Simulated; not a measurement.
# In32P32: the cost of one run

Program: an electronic-structure code, PAW, plane waves. These are calculated values, not measurements.

**1. The system as built**

64 atoms (32 In, 32 P); a = 11.756 Å, b = 11.756 Å, c = 11.756 Å, α = 90.00°, β = 90.00°, γ = 90.00°. All atoms were shaken off their sites by about 0.02 Å along each axis; atoms next to an added one may be pushed further to make room. Defect site 1: (0.625, 0.625, 0.625). Defect site 2: (0.000, 0.500, 0.500).

The runs, in order: (2) PBEsol relaxation at the single k point (¼, ¼, ¼), on 1 × NVIDIA GB200 with 8 threads of Arm Neoverse-V2; (3) HSE06 single point at the single k point (¼, ¼, ¼), on 1 × NVIDIA GB200 with 8 threads of Arm Neoverse-V2; (4) r²SCAN single point at the single k point (¼, ¼, ¼), on 1 × NVIDIA GB200 with 8 threads of Arm Neoverse-V2.

**2. Relaxation of the positions (PBEsol)**

Contents of in.yaml:

```yaml
crystal:
  lattice:
    - [11.756020, 0.000000, 0.000000]
    - [0.000000, 11.756020, 0.000000]
    - [0.000000, 0.000000, 11.756020]
  atoms:
    - { symbol: In, position: [0.999831, 0.999817, 0.998250] }
    - { symbol: In, position: [0.999278, 0.995540, 0.499995] }
    - { symbol: In, position: [0.000214, 0.498893, 0.000026] }
    - { symbol: In, position: [0.500998, 0.999472, 0.000286] }
    - { symbol: In, position: [0.501168, 0.999321, 0.498053] }
    - { symbol: In, position: [0.500181, 0.500637, 0.001060] }
    - { symbol: In, position: [0.500384, 0.498969, 0.498947] }
    - { symbol: In, position: [0.626634, 0.625304, 0.627022] }
    - { symbol: In, position: [0.249565, 0.249959, 0.998655] }
    - { symbol: In, position: [0.248513, 0.249632, 0.499518] }
    - { symbol: In, position: [0.248375, 0.748996, 0.999545] }
    - { symbol: In, position: [0.249168, 0.752385, 0.498370] }
    - { symbol: In, position: [0.751495, 0.248932, 0.997459] }
    - { symbol: In, position: [0.748124, 0.250522, 0.500534] }
    - { symbol: In, position: [0.747929, 0.747638, 0.998706] }
    - { symbol: In, position: [0.748895, 0.747714, 0.498628] }
    - { symbol: In, position: [0.250277, 0.998695, 0.249890] }
    - { symbol: In, position: [0.248933, 0.998489, 0.752298] }
    - { symbol: In, position: [0.248209, 0.496616, 0.250409] }
    - { symbol: In, position: [0.250358, 0.499903, 0.748898] }
    - { symbol: In, position: [0.748500, 0.999658, 0.248345] }
    - { symbol: In, position: [0.751310, 0.997640, 0.753603] }
    - { symbol: In, position: [0.749236, 0.497868, 0.248222] }
    - { symbol: In, position: [0.747914, 0.498934, 0.746943] }
    - { symbol: In, position: [0.006037, 0.252585, 0.248824] }
    - { symbol: In, position: [0.001739, 0.250021, 0.751355] }
    - { symbol: In, position: [0.998143, 0.750805, 0.252915] }
    - { symbol: In, position: [0.000781, 0.749165, 0.748329] }
    - { symbol: In, position: [0.499120, 0.250594, 0.250368] }
    - { symbol: In, position: [0.500882, 0.248049, 0.750328] }
    - { symbol: In, position: [0.501710, 0.747124, 0.249081] }
    - { symbol: In, position: [0.501329, 0.748744, 0.750366] }
    - { symbol: P, position: [0.999417, 0.504209, 0.501461] }
    - { symbol: P, position: [0.127173, 0.127625, 0.121812] }
    - { symbol: P, position: [0.125746, 0.125374, 0.625838] }
    - { symbol: P, position: [0.128800, 0.625108, 0.123508] }
    - { symbol: P, position: [0.122822, 0.624828, 0.623649] }
    - { symbol: P, position: [0.623285, 0.126673, 0.125912] }
    - { symbol: P, position: [0.625885, 0.127788, 0.626276] }
    - { symbol: P, position: [0.624359, 0.621956, 0.124435] }
    - { symbol: P, position: [0.372996, 0.375097, 0.125097] }
    - { symbol: P, position: [0.374964, 0.375830, 0.624487] }
    - { symbol: P, position: [0.373068, 0.874352, 0.125003] }
    - { symbol: P, position: [0.377120, 0.873915, 0.625796] }
    - { symbol: P, position: [0.874267, 0.376766, 0.125995] }
    - { symbol: P, position: [0.874466, 0.373674, 0.621982] }
    - { symbol: P, position: [0.875805, 0.876297, 0.126982] }
    - { symbol: P, position: [0.873506, 0.876065, 0.626677] }
    - { symbol: P, position: [0.372293, 0.122223, 0.372130] }
    - { symbol: P, position: [0.378313, 0.124014, 0.875172] }
    - { symbol: P, position: [0.375238, 0.624305, 0.373955] }
    - { symbol: P, position: [0.375132, 0.625885, 0.874806] }
    - { symbol: P, position: [0.876832, 0.125132, 0.377686] }
    - { symbol: P, position: [0.875829, 0.126784, 0.874047] }
    - { symbol: P, position: [0.873617, 0.623973, 0.374158] }
    - { symbol: P, position: [0.875858, 0.625481, 0.876260] }
    - { symbol: P, position: [0.125215, 0.375105, 0.373865] }
    - { symbol: P, position: [0.125258, 0.376902, 0.872579] }
    - { symbol: P, position: [0.126799, 0.875914, 0.376195] }
    - { symbol: P, position: [0.124523, 0.877403, 0.873777] }
    - { symbol: P, position: [0.626162, 0.374273, 0.374101] }
    - { symbol: P, position: [0.626422, 0.376403, 0.874610] }
    - { symbol: P, position: [0.626714, 0.874665, 0.376634] }
    - { symbol: P, position: [0.622732, 0.875649, 0.874878] }
  symmetry: { detect: false }
kpoints:
  mp_grid: { grid: [1, 1, 1], shift: [0.25, 0.25, 0.25] }
hamiltonian:
  xc: pbesol
scf:
  occupations: { method: fermi_dirac, width: 0.01 }
relax:
  f_tol: 0.03
  max_steps: 80
  escape_saddle: false
  adjacent_minimum: "off"
output:
  forces: true
  eigenvalues: true
  populations: true
```

On the command line:

```bash
$ dft run in.yaml --threads 8 --pin off --max-ram 118750MiB --runs-dir r --events-out ev --progress --plain --backend cuda --devices 0, --max-vram 170GiB
```

Q: Estimate wall time and peak memory on 1 × NVIDIA GB200 with 8 threads of Arm Neoverse-V2, shared host.

About 9.8 s, with a peak of 2 GiB on the host.
